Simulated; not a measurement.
# TlAt (CsCl type): how the settings move a single-point run

Aim: see which settings change the result for TlAt (CsCl type), by how much, and at what cost.

Method: reference: DFT PBE, scalar-relativistic, plane waves, PAW.

1 further run of the same task is left out (it didn't finish).

## Step 1: Starting point

It takes space group Pm-3m (No. 221, cubic). The conventional cell has a = 4.362 Å, b = 4.362 Å, c = 4.362 Å, α = 90.00°, β = 90.00°, γ = 90.00°. Tl (site symmetry m-3m) is surrounded by 8 At at 3.78 Å. Around At (site symmetry m-3m) lie 8 Tl at 3.78 Å.

Structure file:

```
Tl At
1.0
     4.36189    0.00000    0.00000
     0.00000    4.36189    0.00000
     0.00000    0.00000    4.36189
Tl At
1 1
Direct
  0.00000 0.00000 0.00000
  0.50000 0.50000 0.50000
```

## Step 2: Reference

Contents of input.yaml:

```yaml
crystal:
  lattice:
    - [4.3618923389, 0.0, 0.0]
    - [0.0, 4.3618923389, 0.0]
    - [0.0, 0.0, 4.3618923389]
  atoms:
    - { symbol: Tl, position: [0.0, 0.0, 0.0] }
    - { symbol: At, position: [0.5, 0.5, 0.5] }
basis:
  ecutwfc: 600
  ecutrho_ratio: 5
kpoints:
  mp_grid: { grid: [6, 6, 6] }
hamiltonian:
  xc: pbe
scf:
  occupations: { method: gaussian, width: 0.05 }
output:
  forces: true
  stress: true
  eigenvalues: true
```

On the command line:

```console
dft run input.yaml --threads 2 --pin off --max-ram 3072MiB --backend cpu --events-out ev --progress --plain --runs-dir out
```

From the output:

```text
[...]
Basis set: ecut = 600 eV, 2777 PW (Γ), exchange–correlation on 80×80×80 points (8 copies of the dense FFT grid, shifted against one another)
[...]
k-points: 20 of 216
[...]
SCF iter   1: F=—  HF=-29200.145888 eV  |F-HF|=—  |Δ(HF+E_count)|=         —  Δρ=2.41e-2  dr2=8.52e-1  ethr=3.10e-3  ⟨swp⟩=5.5  Hψ=2045  notcnv=0
preconditioner: auto → Resta (q_TF=auto, 2.395 Å⁻¹)  ε∞=3.1  [insulator: Δε(μ)=0.797 eV  Ē_g=12.520 eV  σ=0.050 eV  W_gap=1.00  n_scr=18 (ndim 8)  ℏωp=18.2 eV  f_vac=0.000  D(μ)=0.00/eV (n_scr^D=0)  ε∞_Penn≈3.1]
SCF iter   2: F=—  HF=-29199.850990 eV  |F-HF|=—  |Δ(HF+E_count)|=   2.95e-1  Δρ=7.56e-3  dr2=6.78e-2  ethr=2.24e-3  ⟨swp⟩=4.0  Hψ=1056  notcnv=0
[...]
SCF iter   6: F=—  HF=-29199.833578 eV  |F-HF|=—  |Δ(HF+E_count)|=   1.59e-5  Δρ=2.87e-5  dr2=5.84e-7  ethr=2.37e-8  ⟨swp⟩=3.0  Hψ=879  notcnv=0
SCF iter   7: F=-29199.833579 eV  HF=-29199.833579 eV  |F-HF|=2.02e-8  |Δ(HF+E_count)|=   1.13e-6  Δρ=3.90e-6  dr2=1.23e-8  ethr=2.63e-10  ⟨swp⟩=7.3  Hψ=2095  notcnv=0
[...]
SCF converged after 7 iterations
Free energy (F): -29199.833579 eV
[...]
E sigma→0 (E₀):  -29199.833579 eV
Fermi energy:    7.370778 eV
[...]
  P = ⅓ Tr σ = 0.0009 GPa (0.009 kbar)
[...]
```

It took 1.7 s on 2 threads of Arm Neoverse V2, shared host; peak memory 0.39 GiB.

## Step 3: Changed: mp_grid.grid [8, 8, 8]

Edit input.yaml of step 2 so:

```diff
@@ -12,3 +12,3 @@
 kpoints:
-  mp_grid: { grid: [6, 6, 6] }
+  mp_grid: { grid: [8, 8, 8] }
 hamiltonian:
@@ -20,2 +20 @@
   stress: true
-  eigenvalues: true
```

On the command line:

```console
dft run input.yaml --threads 2 --pin off --max-ram 3072MiB --backend cpu --events-out ev --progress --plain --runs-dir out
```

Log, cut to the lines that bear on the results:

```text
Warning: basis.ecutwfc = 600 eV is below the records' recommended 620 eV, and the density's cutoff is lower with it unless basis.ecutrho_ratio is high enough to keep the records' density cutoff: compare with a run at a higher cutoff
Warning: RAYON_NUM_THREADS=2 ignored (pool sized by the plan → 2); use --threads N
[...]
Pseudopotentials: kind: paw
Pseudopotential: Tl, paw, valence charge 13, recommended cutoff 420 eV (normal), Tl.paw
Pseudopotential: At, paw, valence charge 25, recommended cutoff 620 eV (normal), At.paw
Functional definition: PBE
[...]
Crystal: 2 atoms, lattice volume = 82.990 Å³
Basis set: ecut = 600 eV, 2777 PW (Γ), exchange–correlation on 80×80×80 points (8 copies of the dense FFT grid, shifted against one another)
Bands: 23, of which v1, the nominal top of the filled ones, is band 19 counted from 1 (18 counted from 0)
Symmetry: 48 space group operations
Space group: Pm-3m (ITA 221), of the structure as read, at distance tolerance 4.4e-5 Å
k-points: 35 of 512
[...]
SCF iter   1: F=—  HF=-29200.149931 eV  |F-HF|=—  |Δ(HF+E_count)|=         —  Δρ=2.42e-2  dr2=8.60e-1  ethr=3.10e-3  ⟨swp⟩=5.4  Hψ=3561  notcnv=0
[...]
SCF iter   7: F=-29199.835533 eV  HF=-29199.835533 eV  |F-HF|=1.95e-8  |Δ(HF+E_count)|=   1.16e-6  Δρ=4.01e-6  dr2=1.33e-8  ethr=2.63e-10  ⟨swp⟩=4.9  Hψ=2854  notcnv=0
[...]
SCF converged after 7 iterations
Free energy (F): -29199.835533 eV
[...]
E sigma→0 (E₀):  -29199.835533 eV
Fermi energy:    7.345984 eV
[...]
--- Forces (eV/Å), atoms counted from 1 ---
  atom   1  Tl    -0.00000000     0.00000000     0.00000000
  atom   2  At     0.00000000     0.00000000     0.00000000
[...]
--- Stress (GPa, compression-positive) ---
       -0.016268      -0.000000       0.000000
       -0.000000      -0.016268       0.000000
        0.000000       0.000000      -0.016268
  P = ⅓ Tr σ = -0.0163 GPa (-0.163 kbar)
```

It took 2.6 s on 2 threads of Arm Neoverse V2, shared host; peak memory 0.42 GiB.

Changing the k-point mesh moves the energy by -1.0 meV/atom, and the gap on the mesh goes from 1.36 to 1.41 eV. Sampling errors of the energy have no fixed sign. A gap read on a mesh depends on which points the mesh holds, and a coarse mesh shifts the density too. Cost: 2.6 s against 1.7 s.

## Step 4: Changing settings: occupations.method cold, occupations.width 0.025

Edit input.yaml of step 2 so:

```diff
@@ -16,3 +16,3 @@
 scf:
-  occupations: { method: gaussian, width: 0.05 }
+  occupations: { method: cold, width: 0.025 }
 output:
@@ -20,2 +20 @@
   stress: true
-  eigenvalues: true
```

On the command line:

```console
dft run input.yaml --threads 2 --pin off --max-ram 3072MiB --backend cpu --events-out ev --progress --plain --runs-dir out
```

Log, cut to the lines that bear on the results:

```text
Warning: basis.ecutwfc = 600 eV is below the records' recommended 620 eV, and the density's cutoff is lower with it unless basis.ecutrho_ratio is high enough to keep the records' density cutoff: compare with a run at a higher cutoff
Warning: RAYON_NUM_THREADS=2 ignored (pool sized by the plan → 2); use --threads N
[...]
Pseudopotentials: kind: paw
Pseudopotential: Tl, paw, valence charge 13, recommended cutoff 420 eV (normal), Tl.paw
Pseudopotential: At, paw, valence charge 25, recommended cutoff 620 eV (normal), At.paw
Functional definition: PBE
[...]
Crystal: 2 atoms, lattice volume = 82.990 Å³
Basis set: ecut = 600 eV, 2777 PW (Γ), exchange–correlation on 80×80×80 points (8 copies of the dense FFT grid, shifted against one another)
Bands: 23, of which v1, the nominal top of the filled ones, is band 19 counted from 1 (18 counted from 0)
Symmetry: 48 space group operations
Space group: Pm-3m (ITA 221), of the structure as read, at distance tolerance 4.4e-5 Å
k-points: 20 of 216
[...]
SCF iter   7: F=-29199.833579 eV  HF=-29199.833579 eV  |F-HF|=2.03e-8  |Δ(HF+E_count)|=   1.12e-6  S|Δr|=    0.00e0  Δρ=3.89e-6  dr2=1.21e-8  ethr=2.63e-10  ⟨swp⟩=4.9  Hψ=1597  notcnv=0
[...]
SCF converged after 7 iterations
Stability not checked: this state was not tested for a lower state beside it, because cold or Methfessel-Paxton smearing, or corrected tetrahedra, fill the levels in a way that the test cannot read (fill_not_monotonic; see scf.lower_state_search)
Free energy (F): -29199.833579 eV
[...]
E sigma→0 (E₀):  -29199.833579 eV
Fermi energy:    7.387775 eV
Step filling:    the computed levels leave a gap of 1.3607 eV = 54.4 smearing widths at the electron count; against every level under it full and every level over it empty, smearing changes F+E_penalty+E_count by +0.00e0 meV and its σ→0 estimate by +0.00e0 meV
[...]
--- Forces (eV/Å), atoms counted from 1 ---
  atom   1  Tl    -0.00000000    -0.00000000     0.00000000
  atom   2  At    -0.00000000    -0.00000000    -0.00000000
[...]
--- Stress (GPa, compression-positive) ---
        0.000924       0.000000       0.000000
        0.000000       0.000924       0.000000
        0.000000       0.000000       0.000924
  P = ⅓ Tr σ = 0.0009 GPa (0.009 kbar)
```

Wall time 1.6 s (2 threads of Arm Neoverse V2, shared host); peak memory 0.4 GiB.

The changed input (smearing) leaves the energy the same to the digits printed.

## Step 5: Changed: xc lda, n_extra_bands 2, accuracy medium

Edit input.yaml of step 2 so:

```diff
@@ -14,5 +14,6 @@
 hamiltonian:
-  xc: pbe
+  xc: lda
 scf:
   occupations: { method: gaussian, width: 0.05 }
+  n_extra_bands: 2
 output:
@@ -20,2 +21,2 @@
   stress: true
-  eigenvalues: true
+accuracy: medium
```

On the command line:

```console
dft run input.yaml --threads 2 --pin off --max-ram 3072MiB --backend cpu --events-out ev --progress --plain --runs-dir out
```

Log, cut to the lines that bear on the results:

```text
Warning: basis.ecutwfc = 600 eV is below the records' recommended 620 eV, and the density's cutoff is lower with it unless basis.ecutrho_ratio is high enough to keep the records' density cutoff: compare with a run at a higher cutoff
Warning: RAYON_NUM_THREADS=2 ignored (pool sized by the plan → 2); use --threads N
scf.n_extra_bands = 2 over 19 filled bands (N_el = 38.0): the run solves 21 bands
[...]
Pseudopotentials: kind: paw
Pseudopotential: Tl, paw, valence charge 13, recommended cutoff 420 eV (normal), Tl.paw
Pseudopotential: At, paw, valence charge 25, recommended cutoff 620 eV (normal), At.paw
Functional definition: SPW92
[...]
Crystal: 2 atoms, lattice volume = 82.990 Å³
Basis set: ecut = 600 eV, 2777 PW (Γ)
Bands: 21, of which v1, the nominal top of the filled ones, is band 19 counted from 1 (18 counted from 0)
Symmetry: 48 space group operations
Space group: Pm-3m (ITA 221), of the structure as read, at distance tolerance 4.4e-5 Å
k-points: 20 of 216
[...]
SCF iter   1: F=—  HF=-28574.444940 eV  |F-HF|=—  |Δ(HF+E_count)|=         —  Δρ=2.39e-2  dr2=8.92e-1  ethr=3.10e-3  ⟨swp⟩=5.2  Hψ=1783  notcnv=0
[...]
SCF iter   7: F=-28574.119800 eV  HF=-28574.119800 eV  |F-HF|=3.75e-9  |Δ(HF+E_count)|=   1.72e-7  Δρ=2.94e-6  dr2=1.10e-8  ethr=2.63e-10  ⟨swp⟩=4.8  Hψ=1580  notcnv=0
[...]
SCF converged after 7 iterations
Free energy (F): -28574.119800 eV
[...]
E sigma→0 (E₀):  -28574.119800 eV
Fermi energy:    6.958215 eV
[...]
--- Forces (eV/Å), atoms counted from 1 ---
  atom   1  Tl    -0.00000000     0.00000000    -0.00000000
  atom   2  At     0.00000000    -0.00000000     0.00000000
[...]
--- Stress (GPa, compression-positive) ---
       -2.803845       0.000000       0.000000
        0.000000      -2.803845       0.000000
        0.000000       0.000000      -2.803845
  P = ⅓ Tr σ = -2.8038 GPa (-28.038 kbar)
```

Wall time 1.5 s (2 threads of Arm Neoverse V2, shared host); peak memory 0.38 GiB.

A change of functional puts the total energy on another scale; the pressure goes from 0.0 to -2.8 GPa and the gap on the mesh goes from 1.36 to 1.22 eV. The accuracy level changed too. The cutoff is under what these potentials recommend, as the log warns, so basis error is mixed in.

## Step 6: Comparison

```csv
run,ending,energy change,pressure (GPa),gap (eV),force (eV/Å),cycles,time
reference,converged,0,0.0,1.36,0.00,7,1.7 s
"1: mp_grid.grid [8, 8, 8]",converged,-1.0 meV/atom,0.0,1.41,0.00,7,2.6 s
"2: occupations.method cold, occupations.width 0.025",converged,0.0 meV/atom (σ→0),0.0,1.36,0.00,7,1.6 s
"3: xc lda, n_extra_bands 2, accuracy medium",converged,not comparable,-2.8,1.22,0.00,7,1.5 s
```

Residual by cycle in the longest SCF loop of each run; runs are numbered as in the table. The quantity is the density residual dr2, in eV.

```csv
cycle,reference,run 1,run 2,run 3
1,0.852,0.86,0.852,0.892
2,0.0678,0.0676,0.0678,0.0821
3,0.00367,0.00369,0.00367,0.00293
4,2.2e-4,2.2e-4,2.2e-4,1.6e-4
5,9.0e-6,9.8e-6,9.0e-6,7.1e-6
6,5.8e-7,6.5e-7,5.8e-7,4.6e-7
7,1.2e-8,1.3e-8,1.2e-8,1.1e-8
```

The gap of the reference lacks spin-orbit coupling, though the cell holds Tl and At.

The gaps are Kohn-Sham values of a semilocal functional, not quasiparticle or optical gaps. Such gaps usually fall short of the measured ones; spin-orbit coupling, left out here, narrows gaps with At, Tl, so the two errors partly cancel.
